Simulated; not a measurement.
# VCoC6N6: from a guess to a relaxed structure, part 3 of 4

Aim: relax a trial structure of VCoC6N6 and see where it ends.

DFT PBE, scalar-relativistic, plane waves, PAW. The steps go on from the part before.

## Step 4: Relaxation on the finer mesh

The end of the coarse run is made exact in the group found at a tolerance of 0.06 Å and reduced to its primitive cell.

File input.yaml:

```yaml
crystal:
  lattice:
    - [0.0, 5.0665099567, 5.0665099567]
    - [5.0665099567, 0.0, 5.0665099567]
    - [5.0665099567, 5.0665099567, 0.0]
  atoms:
    - { symbol: V, position: [0.5, 0.5, 0.5], spin: 1.51 }
    - { symbol: Co, position: [0.0, 0.0, 0.0] }
    - { symbol: C, position: [0.8154503995, 0.1845496005, 0.1845496005] }
    - { symbol: C, position: [0.1845496005, 0.8154503995, 0.1845496005] }
    - { symbol: C, position: [0.1845496005, 0.1845496005, 0.8154503995] }
    - { symbol: C, position: [0.1845496005, 0.8154503995, 0.8154503995] }
    - { symbol: C, position: [0.8154503995, 0.1845496005, 0.8154503995] }
    - { symbol: C, position: [0.8154503995, 0.8154503995, 0.1845496005] }
    - { symbol: "N", position: [0.7003045357, 0.2996954643, 0.2996954643] }
    - { symbol: "N", position: [0.2996954643, 0.7003045357, 0.2996954643] }
    - { symbol: "N", position: [0.2996954643, 0.2996954643, 0.7003045357] }
    - { symbol: "N", position: [0.2996954643, 0.7003045357, 0.7003045357] }
    - { symbol: "N", position: [0.7003045357, 0.2996954643, 0.7003045357] }
    - { symbol: "N", position: [0.7003045357, 0.7003045357, 0.2996954643] }
basis:
  ecutwfc: 420
kpoints:
  mp_grid: { grid: [6, 6, 6] }
hamiltonian:
  xc: pbe
scf:
  occupations: { method: gaussian, width: 0.1 }
output:
  forces: true
  stress: true
  eigenvalues: true
  populations: true
  write_density: true
  write_potential: true
  elf: true
  volumetric_format: npy
magnetization:
  spin_polarized: true
relax:
  adjacent_minimum: "off"
  f_tol: 0.01
  max_steps: 80
  cell: { stress_tol: 0.05 }
```

Run with:

```console
dft run input.yaml --threads 1 --pin off --max-ram 2560MiB --backend cpu --events-out ev --progress --plain --runs-dir out
```

Output:

```text
Warning: RAYON_NUM_THREADS=1 ignored (pool sized by the plan → 1); use --threads N
[... 11 set-up lines as earlier in the session ...]
Crystal: 14 atoms, lattice volume = 260.110 Å³
Basis set: ecut = 420 eV, 5029 PW (Γ), exchange–correlation on 96×96×96 points (8 copies of the dense FFT grid, shifted against one another)
Bands: 57, of which v1, the nominal top of the filled ones, is band 42 counted from 1 (41 counted from 0)
[... 2 set-up lines as earlier in the session ...]
Magnetic group: BNS 225.116 (UNI 1618), of the structure as read, at distance tolerance 6.4e-5 Å
k-points: 16 of 216
[... 9 set-up lines as earlier in the session ...]
Initial density: superposition of atomic densities (chi_scale 0.1, normalization cell, long waves kept (reshape's long-wave potential 0.09 eV rms))
Starting moments: Σ|m| = 1.51 μB on 1 of 14 sites
[... 2 set-up lines as earlier in the session ...]
SCF iter   1: F=—  HF=-11850.842297 eV  |F-HF|=—  |Δ(HF+E_count)|=         —  Δρ=5.14e-2 (↑5.14e-2 ↓4.91e-2)  dr2=2.39e1  dr2_m=2.12e-1  M=2.000 μB ∫|m|=2.097 μB  β_m=0.30  ethr=3.10e-3  ⟨swp⟩=5.0  Hψ=7514  notcnv=0  defer=56
Mixer restart at iter 1: flushing history
preconditioner: auto → none  [metal: Δε(μ)=0.049 eV  Ē_g=11.012 eV  σ=0.100 eV  W_gap=0.27  n_scr=58 (ndim 8)  ℏωp=19.0 eV  f_vac=0.281  D(μ)=11.86/eV (n_scr^D=112)  sad-step TF]
SCF iter   2: F=—  HF=-11849.719518 eV  |F-HF|=—  |Δ(HF+E_count)|=    1.12e0  Δρ=3.42e-2 (↑3.42e-2 ↓3.24e-2)  dr2=1.21e1  dr2_m=1.15e-1  M=2.000 μB ∫|m|=2.152 μB  β_m=0.55  ethr=3.10e-3  ⟨swp⟩=2.0  Hψ=3553  notcnv=0  defer=320
SCF iter   3: F=—  HF=-11847.161394 eV  |F-HF|=—  |Δ(HF+E_count)|=    2.56e0  Δρ=2.52e-2 (↑2.51e-2 ↓2.52e-2)  dr2=6.37e0  dr2_m=3.64e-3  M=2.000 μB ∫|m|=2.271 μB  β_m=0.47  ethr=3.10e-3  ⟨swp⟩=3.0  Hψ=3787  notcnv=0  defer=290
SCF iter   4: F=—  HF=-11846.207592 eV  |F-HF|=—  |Δ(HF+E_count)|=   9.54e-1  Δρ=1.10e-2 (↑1.10e-2 ↓1.01e-2)  dr2=1.05e0  dr2_m=4.07e-3  M=2.000 μB ∫|m|=2.331 μB  β_m=0.43  ethr=3.10e-3  ⟨swp⟩=3.0  Hψ=3747  notcnv=0  defer=278
SCF iter   5: F=—  HF=-11846.165362 eV  |F-HF|=—  |Δ(HF+E_count)|=   4.22e-2  Δρ=9.28e-3 (↑9.28e-3 ↓8.94e-3)  dr2=6.74e-1  dr2_m=1.55e-3  M=2.000 μB ∫|m|=2.332 μB  β_m=0.36  ethr=1.25e-3  ⟨swp⟩=2.5  Hψ=2856  notcnv=0  defer=320
SCF iter   6: F=—  HF=-11846.168140 eV  |F-HF|=—  |Δ(HF+E_count)|=   2.78e-3  Δρ=2.48e-3 (↑2.48e-3 ↓2.08e-3)  dr2=3.35e-2  dr2_m=9.28e-4  M=2.000 μB ∫|m|=2.358 μB  β_m=0.45  ethr=8.02e-4  ⟨swp⟩=2.0  Hψ=2130  notcnv=0  defer=320
SCF iter   7: F=—  HF=-11846.176652 eV  |F-HF|=—  |Δ(HF+E_count)|=         —  Δρ=2.08e-3 (↑1.84e-3 ↓2.08e-3)  dr2=3.48e-2  dr2_m=1.92e-4  M=2.000 μB ∫|m|=2.375 μB  β_m=0.45  ethr=3.98e-5  ⟨swp⟩=2.0  Hψ=3587  notcnv=0  defer=299
Mixer restart at iter 7: flushing history
SCF iter   8: F=—  HF=-11846.182777 eV  |F-HF|=—  |Δ(HF+E_count)|=   6.12e-3  Δρ=2.70e-3 (↑2.70e-3 ↓2.47e-3)  dr2=6.27e-2  dr2_m=1.71e-4  M=2.000 μB ∫|m|=2.389 μB  β_m=0.31  ethr=3.98e-5  ⟨swp⟩=2.0  Hψ=3349  notcnv=0  defer=299
SCF iter   9: F=—  HF=-11846.174961 eV  |F-HF|=—  |Δ(HF+E_count)|=   7.82e-3  Δρ=5.67e-4 (↑5.67e-4 ↓5.34e-4)  dr2=2.14e-3  dr2_m=1.67e-4  M=2.000 μB ∫|m|=2.389 μB  β_m=0.36  ethr=3.98e-5  ⟨swp⟩=2.9  Hψ=3538  notcnv=0  defer=299
SCF iter  10: F=—  HF=-11846.175164 eV  |F-HF|=—  |Δ(HF+E_count)|=   2.03e-4  Δρ=3.86e-4 (↑3.64e-4 ↓3.86e-4)  dr2=9.45e-4  dr2_m=5.03e-5  M=2.000 μB ∫|m|=2.395 μB  β_m=0.38  ethr=2.55e-6  ⟨swp⟩=1.6  Hψ=2019  notcnv=0  defer=299
SCF iter  11: F=—  HF=-11846.175282 eV  |F-HF|=—  |Δ(HF+E_count)|=   1.18e-4  Δρ=2.10e-4 (↑9.24e-5 ↓2.10e-4)  dr2=2.86e-4  dr2_m=1.11e-5  M=2.000 μB ∫|m|=2.405 μB  β_m=0.30  ethr=1.13e-6  ⟨swp⟩=2.0  Hψ=3184  notcnv=0  defer=299
SCF iter  12: F=—  HF=-11846.175237 eV  |F-HF|=—  |Δ(HF+E_count)|=   4.50e-5  Δρ=7.58e-5 (↑5.14e-5 ↓7.58e-5)  dr2=4.10e-6  dr2_m=8.63e-6  M=2.000 μB ∫|m|=2.407 μB  β_m=0.60  ethr=3.40e-7  ⟨swp⟩=2.6  Hψ=2716  notcnv=0  defer=299
SCF iter  13: F=—  HF=-11846.174992 eV  |F-HF|=—  |Δ(HF+E_count)|=   2.46e-4  Δρ=3.37e-5 (↑3.37e-5 ↓2.72e-5)  dr2=2.87e-6  dr2_m=1.61e-6  M=2.000 μB ∫|m|=2.412 μB  β_m=0.79  ethr=4.88e-9  ⟨swp⟩=2.1  Hψ=3157  notcnv=0  defer=299
SCF iter  14: F=—  HF=-11846.174993 eV  |F-HF|=—  |Δ(HF+E_count)|=   1.75e-6  Δρ=7.24e-6 (↑7.24e-6 ↓6.35e-6)  dr2=2.69e-7  dr2_m=7.07e-8  M=2.000 μB ∫|m|=2.415 μB  β_m=0.79  ethr=3.42e-9  ⟨swp⟩=2.0  Hψ=2911  notcnv=0  defer=299
SCF iter  15: F=—  HF=-11846.174993 eV  |F-HF|=—  |Δ(HF+E_count)|=   3.79e-8  Δρ=2.26e-6 (↑2.26e-6 ↓1.57e-6)  dr2=2.48e-8  dr2_m=2.47e-9  M=2.000 μB ∫|m|=2.415 μB  β_m=0.75  ethr=3.20e-10  ⟨swp⟩=2.0  Hψ=2875  notcnv=0  defer=299
SCF iter  16: F=-11846.174993 eV  HF=-11846.174993 eV  |F-HF|=7.77e-10  |Δ(HF+E_count)|=   1.81e-9  Δρ=4.48e-7 (↑4.48e-7 ↓3.18e-7)  dr2=1.07e-9  dr2_m=1.15e-10  M=2.000 μB ∫|m|=2.415 μB  ethr=2.95e-11  ⟨swp⟩=12.5  Hψ=13313  notcnv=0
SCF 1 converged in 16 iterations: F = -11846.174993 eV  dr2 = 1.07e-9
relax step   1: F+E_penalty+E_count = -11846.17499334 eV  Δ(F+E_penalty+E_count) = +0.000e0 eV  max|allowed force component| = 3.447e-3 eV/Å  Δτ_max = 0.0000 Å  P = -0.056 GPa  Ω = 260.110 Å³  (16 SCF iters, dr2 threshold 1.00e-7 eV, accepted)
[... 16 lines left out ...]
relax step   2: F+E_penalty+E_count = -11846.17528891 eV  Δ(F+E_penalty+E_count) = -2.956e-4 eV  max|allowed force component| = 5.961e-3 eV/Å  Δτ_max = 0.0001 Å  P = -0.020 GPa  Ω = 259.992 Å³  energy of the carried Pulay correction = +2.659e-4 eV  (9 SCF iters, dr2 threshold 7.86e-9 eV, accepted)
[... 12 lines left out ...]
relax step   3: F+E_penalty+E_count = -11846.17519084 eV  Δ(F+E_penalty+E_count) = +9.807e-5 eV  max|allowed force component| = 5.968e-3 eV/Å  Δτ_max = 0.0000 Å  P = -0.021 GPa  Ω = 259.992 Å³  stress off target by 2.11e-2 GPa  SCF on the basis re-selected at this cell (its energy is not comparable with the rows above)  (8 SCF iters)
basis re-selected at this cell: Δ(F+E_penalty+E_count) = +9.807e-5 eV, ΔP = -0.002 GPa vs the last step (what re-selecting the basis moved, of the pressure what is left beyond the Pulay correction that the steps carried, after the strain that the cell walked since its last selection, with what the two solves' SCF thresholds leave and, on support functions, any second-order correction that the steps lacked; it is no measure of the basis error at this ecutwfc). This SCF's stress stands 2.11e-2 GPa from its target on what of the cell is left free (relax.cell.stress_tol is 5.00e-2 GPa) and its largest allowed force component is 5.97e-3 eV/Å (relax.f_tol is 1.00e-2 eV/Å): within both
WARN: The output density's exchange-correlation potential varies sharply where the density is thin. Do not read a vacuum level from v_tot or v_xc, or from such a field of the output density. On a cell that repeats whose density bears no net charge and no dipole along the vacuum's axis use v_es (v_loc + v_h of the components); under efield.dipole_correction with no amplitude use v_es + v_field, which holds any external_charges[].barrier, or the levels of the report's work_function block, which leave it out; under a non-zero efield.amplitude the vacuum is tilted and has no level; on a cell that repeats and bears such a dipole with no correction it is tilted too, and efield.dipole_correction with no amplitude gives each side of its ramp a level where efield: is served; in a cell that repeats whose density bears a net charge (total_charge, or a fill off its count) it is curved and has none; of a slab under crystal.periodic whose density bears no net charge use v_es, which has a level on each side, short of where the two are joined; of another it falls or rises all the way out and has none; of a slab beside external_charges read slab_vacuum_level instead, which it has where they leave it neutral. The grid or the basis barely resolves most such structure, and the values can differ between equally converged runs; as a rule a tighter scf.convergence.dr2_threshold does not remove it. Where the density itself ripples (under the LDA too) a higher basis.ecutwfc lessens it. The files hold the spikes' plane waves up to the density's cutoff. Files: v_tot_of_output_density and the like, and their columns of v_z.tsv (output.write_potential); v_xc_of_output_density and the like, and their columns of v_comp_z.tsv (output.write_potential_components). Measured: with its Gaussian average of σ = 0.25 Å subtracted twice, the exchange-correlation potential is over 0.1 eV at 1422 of the grid points where the equally averaged density (valence and model cores) is under 1e-3 e/Å³, and 2.52 eV at the most among them, at an averaged density of 2.0e-4 e/Å³. The input density's (outcome.potential() and, of a run that writes arrays, v_tot and v_xc) is over 0.1 eV, so measured, at 1422 points of its own thin density, 2.52 eV at the most. See output.write_potential in the manual, Limitations
SCF converged after 8 iterations
Magnetization: 2.0000 μB (43.0000 up, 41.0000 down)
Absolute magnetization: 2.4156 μB (∫|ρ↑−ρ↓|, with the PAW one-centre terms)
Spin contamination: 0.0193 ħ² per cell (⟨S²⟩ above its minimum at these occupations)
Per-site moments (μB) at R_I (Å): [(1.3747039816012996, 0.8370708861660869), (0.0381047483465958, 0.7712769650154967), (0.015914018003509167, 0.48127096931000807), (0.01591401800350918, 0.48127096931000807), (0.015914018003509146, 0.4812709693100078), (0.015914018003509188, 0.48127096931000823), (0.015914018003509188, 0.48127096931000823), (0.015914018003509167, 0.48127096931000823), (-0.016458481537892335, 0.48127096931000807), (-0.016458481537892294, 0.48127096931000807), (-0.01645848153789229, 0.4812709693100078), (-0.01645848153789238, 0.48127096931000823), (-0.016458481537892367, 0.48127096931000823), (-0.016458481537892363, 0.48127096931000823)]
Free energy (F): -11846.175191 eV
Harris-Foulkes:  -11846.175191 eV  (|F-HF|=2.55e-11)
Internal energy: -11846.111240 eV  (E = F + TS)
E sigma→0 (E₀):  -11846.143215 eV
Entropy (-TS):   -0.063951 eV (-4.568 meV/atom)
Fermi energy:    0.977015 eV
--- Per-component energies (eV) ---
  E_band       = -1295.564839
  E_kinetic    = 2076.524336
  E_local      = -12361.228419  (includes V_loc(G=0)·N_el)
  E_nonlocal   = 843.679671
  E_hartree    = 5064.236850
  E_xc         = -920.601038
  E_vxc        = -1160.855788  (∫ρ·V_xc dr)
  E_paw        = -3976.742713  (= ΣΔE_a)
  E_vpaw       = -822.159726  (= ΣTr[D̂ρ^β])
  E_aug_tail   = 0.000952  (compensation charges beyond the density's cutoff)
  E_ewald      = -2571.980878
  E_smearing   = -0.063951  (= −TS)
  E_closure    = -0.000000  (closes the sum)
  Σ components = -11846.175191   (vs F -11846.175191, Δ=0.00e0)
--- Forces (eV/Å), atoms counted from 1 ---
  atom   1  V      0.00000000    -0.00000000    -0.00000000
  atom   2  Co    -0.00000000     0.00000000    -0.00000000
  atom   3  C     -0.00596790    -0.00000000     0.00000000
  atom   4  C     -0.00000000    -0.00596790    -0.00000000
  atom   5  C     -0.00000000    -0.00000000    -0.00596790
  atom   6  C      0.00596790     0.00000000    -0.00000000
  atom   7  C      0.00000000     0.00596790     0.00000000
  atom   8  C      0.00000000     0.00000000     0.00596790
  atom   9  N      0.00353268     0.00000000    -0.00000000
  atom  10  N      0.00000000     0.00353268     0.00000000
  atom  11  N      0.00000000     0.00000000     0.00353268
  atom  12  N     -0.00353268    -0.00000000     0.00000000
  atom  13  N     -0.00000000    -0.00353268     0.00000000
  atom  14  N     -0.00000000    -0.00000000    -0.00353268
  max |Σ_I F_I| component: 2.47e-17 eV/Å
--- Stress (GPa, compression-positive) ---
       -0.021115      -0.000000      -0.000000
       -0.000000      -0.021115      -0.000000
       -0.000000      -0.000000      -0.021115
  P = ⅓ Tr σ = -0.0211 GPa (-0.211 kbar)
--- Band table (eV; the first three rows and the last of 32) ---
  k-point 0 ↑: bands = ["-95.2090", "-64.3339", "-58.4462", "-58.4462", "-58.4462", "-38.1470", "-38.1470", "-38.1470", "-16.9718", "-16.6724", "-16.6724", "-16.6724", "-16.6088", "-16.6088", "-8.7727", "-6.3085", "-6.3085", "-6.1503", "-6.1503", "-6.1503", "-6.0552", "-4.6509", "-4.6509", "-4.2759", "-4.2759", "-4.2759", "-3.4779", "-3.4779", "-3.4779", "-2.5340", "-2.5340", "-2.5340", "-2.3479", "-2.3479", "-2.3479", "-1.9111", "-1.9111", "-1.9111", "-1.5783", "-1.5783", "-1.5783", "0.9240", "0.9240", "0.9240", "3.1433", "3.1433", "4.7426", "4.7426", "5.2414", "5.2414", "5.2414", "5.4703", "5.4703", "5.4703", "5.8774", "6.1135", "6.1135"]
[... 3 lines left out ...]
--- Relaxed structure (2 steps of the walk, 2 accepted, 1 SCFs on fresh bases) ---
  F+E_penalty+E_count = -11846.17519084 eV   max|allowed force component| = 5.968e-3 eV/Å   (the final SCF, on the basis selected at the relaxed cell)
  cell:  # Å, volume = 259.9916 Å³
    - [-7.96151880139936e-37, 5.065742595131133, 5.065742595131133]
    - [5.065742595131133, 2.3884556404198084e-36, 5.065742595131133]
    - [5.065742595131133, 5.065742595131133, 1.2738430082238976e-35]
  atoms:
    - { symbol: V, position: [0.5, 0.5, 0.5] }
    - { symbol: Co, position: [-2.8659895932646495e-22, 4.776649322107718e-22, 9.55329864421572e-23] }
    - { symbol: C, position: [0.8154503210221733, 0.18454967897782676, 0.1845496789778267] }
    - { symbol: C, position: [0.18454967897782676, 0.8154503210221733, 0.1845496789778267] }
    - { symbol: C, position: [0.18454967897782676, 0.18454967897782676, 0.8154503210221733] }
    - { symbol: C, position: [0.18454967897782693, 0.8154503210221731, 0.8154503210221731] }
    - { symbol: C, position: [0.8154503210221731, 0.18454967897782693, 0.8154503210221731] }
    - { symbol: C, position: [0.8154503210221731, 0.8154503210221731, 0.18454967897782693] }
    - { symbol: N, position: [0.7002927227582021, 0.29970727724179785, 0.2997072772417979] }
    - { symbol: N, position: [0.29970727724179785, 0.7002927227582021, 0.2997072772417979] }
    - { symbol: N, position: [0.29970727724179785, 0.29970727724179785, 0.7002927227582021] }
    - { symbol: N, position: [0.299707277241798, 0.700292722758202, 0.7002927227582019] }
    - { symbol: N, position: [0.700292722758202, 0.299707277241798, 0.7002927227582019] }
    - { symbol: N, position: [0.700292722758202, 0.700292722758202, 0.299707277241798] }
--- Löwdin populations: 14 sites ---
  site symbol       q [e]    m [muB]
     0      V     11.7739     1.8256
     1     Co     16.2300     0.0282
     2      C      3.9785     0.0661
     3      C      3.9785     0.0661
     4      C      3.9785     0.0661
     5      C      3.9785     0.0661
     6      C      3.9785     0.0661
     7      C      3.9785     0.0661
     8      N      5.2327    -0.0428
     9      N      5.2327    -0.0428
    10      N      5.2327    -0.0428
    11      N      5.2327    -0.0428
    12      N      5.2327    -0.0428
    13      N      5.2327    -0.0428
  spilling = 0.008679 (of n_electrons = 84.000000)
```

Wall time 85 s (1 thread of Intel Xeon Platinum 8488C (Sapphire Rapids), shared host); peak memory 0.87 GiB.

Step by step:

```
step  E - E(step 1) (eV/cell)  largest force component (eV/Å)  pressure (GPa)  volume (Å³)
   1                   0.0000                          0.0034           -0.06       260.11
   2                  -0.0003                          0.0060           -0.02       259.99
   3                  -0.0002                          0.0060           -0.02       259.99
```

Step 1 is the start. Step 3 repeats the geometry before it on a plane-wave basis chosen anew for that cell, so its energy need not be comparable with the rows above.

|  | before | after | change |
| --- | --- | --- | --- |
| a (Å) | 7.165 | 7.164 | 0.0 % |
| b (Å) | 7.165 | 7.164 | 0.0 % |
| c (Å) | 7.165 | 7.164 | 0.0 % |
| volume (Å³/atom) | 18.58 | 18.57 | 0.0 % |
| shortest distance (Å) | 1.167 | 1.167 | 0.0 % |
| space group (0.01 Å) | Fm-3m | Fm-3m | same |

The run keeps the 48 symmetry operations of the start, so it could not have lowered the symmetry.

Site by site:

| atom | moment in the atom's sphere (μB) | Löwdin electrons |
| --- | --- | --- |
| V1 | 1.37 | 11.77 |
| Co2 | 0.04 | 16.23 |
| C3 | 0.02 | 3.98 |
| C4 | 0.02 | 3.98 |
| C5 | 0.02 | 3.98 |
| C6 | 0.02 | 3.98 |
| C7 | 0.02 | 3.98 |
| C8 | 0.02 | 3.98 |
| N9 | -0.02 | 5.23 |
| N10 | -0.02 | 5.23 |
| N11 | -0.02 | 5.23 |
| N12 | -0.02 | 5.23 |
| N13 | -0.02 | 5.23 |
| N14 | -0.02 | 5.23 |

The Löwdin counts miss 0.73 of the 84 electrons, which the atomic orbitals do not span, so they are no charges.

Density in a lattice plane of the grid's cell (edges 7.16 and 7.16 Å, at 0.185 of the third edge), which holds C.

Ten even steps from ' ' (0.00 e/Å³) to '@' (2.23 e/Å³):
```
....::....                        ..::::........
..::==++==--..                  ..--==++==::....
..::==####**++--..            ..::==**####++::..
....::++##%%@@##--..          ..--++@@@@##**--..
    ..::==**@@%%**--..        ..::++%%@@##++--..
        ..::==++++==::..        ..--==++==--::..
            ....::::....          ....::::....  
                                                
                                                
                                                
                                ....            
                              ..::--::..        
                              ..--++++--..      
                              ..::++%%##--..    
                                ..==@@@@**--..  
                                  --**%%##++::  
                                  ..--**%%**--..
                                    ..--++++--..
                                      ..::--::..
..                                    ..........
```
Columns run along the first of these edges and rows up along the second, over one cell in 24 and 20 even steps from the bottom left corner. Atoms in the plane (fractional): C at (0.82, 0.18), C at (0.18, 0.82), C at (0.82, 0.82).

ELF in the same plane.

Ten even steps from ' ' (0.00) to '@' (0.88):
```
--**%%%%##++==--..        ::--==**##%%%%++::::::
--##@@%%**####**==::      ::==**######%%@@##--::
--##@@##::==%%%%##++::    ::++##%%%%++::**@@%%--
::++@@##::..##@@%%##**::  ..++##%%@@%%--  **@@**
--::**%%**++%%@@@@%%##++..  --**%%%%@@@@**++%%##
==....++####%%@@@@%%%%##--    ==##%%%%@@@@%%##**
--..  ..--++**##%%%%####==..  ..==####%%%%##**++
::        ::--++++****++::        ::==++**++++--
..          ..::::--::..              ..::----::
                            ..--==--..          
                          ..==**####**--..      
                          ::++##%%%%%%##++::    
                          ::++##%%%%%%%%##++::  
                          ..==**%%@@@@@@%%##++::
..                          ::++##%%%%##%%%%**==
::                            --**##++....++##++
--..                          ..--**##++--++%%##
==..                            ..--##@@@@@@@@##
--....                          ....::++%%%%%%**
::--====--::..            ....::--==----::------
```
Columns run along the first of these edges and rows up along the second, over one cell in 24 and 20 even steps from the bottom left corner. Atoms in the plane (fractional): C at (0.82, 0.18), C at (0.18, 0.82), C at (0.82, 0.82).

Both are smooth fields of the valence electrons: close to the nuclei they are not physical.

Spin density (up less down) in a lattice plane of the grid's cell (edges 7.16 and 7.16 Å, at 0.185 of the third edge), which holds C.

Ten even steps from ' ' (-0.01 e/Å³) to '@' (0.04 e/Å³):
```
....::----::....................::----::........
....--++##++::..................::++##++::......
....--++@@%%==::................::==%%@@++--....
....::**@@##==::..    ........  ..::--**@@##--..
....::--##%%==::      ........      ..--**%%++::
......::--====::..      ........      ..--====::
..........::::::..      ....::....      ..::::::
....................  ......::::......  ........
................................................
................................................
..............................        ..........
..............................          ........
................................      ..........
................................::::::::::......
................................::======++--::..
................................::==%%%%@@%%==::
..................................--++%%####++::
....................................::--====--::
................................................
................................................
```
Columns run along the first of these edges and rows up along the second, over one cell in 24 and 20 even steps from the bottom left corner. Atoms in the plane (fractional): C at (0.82, 0.18), C at (0.18, 0.82), C at (0.82, 0.82).

Maxima of ELF outside the ion cores: 0.92 on the C–Co line, 0.6 Å from C; 0.91 in the shell around N, 0.6 Å from N; 0.85 beside C, off the lines to its neighbours, 0.6 Å from C.

(Part 3 of 4 ends here.)
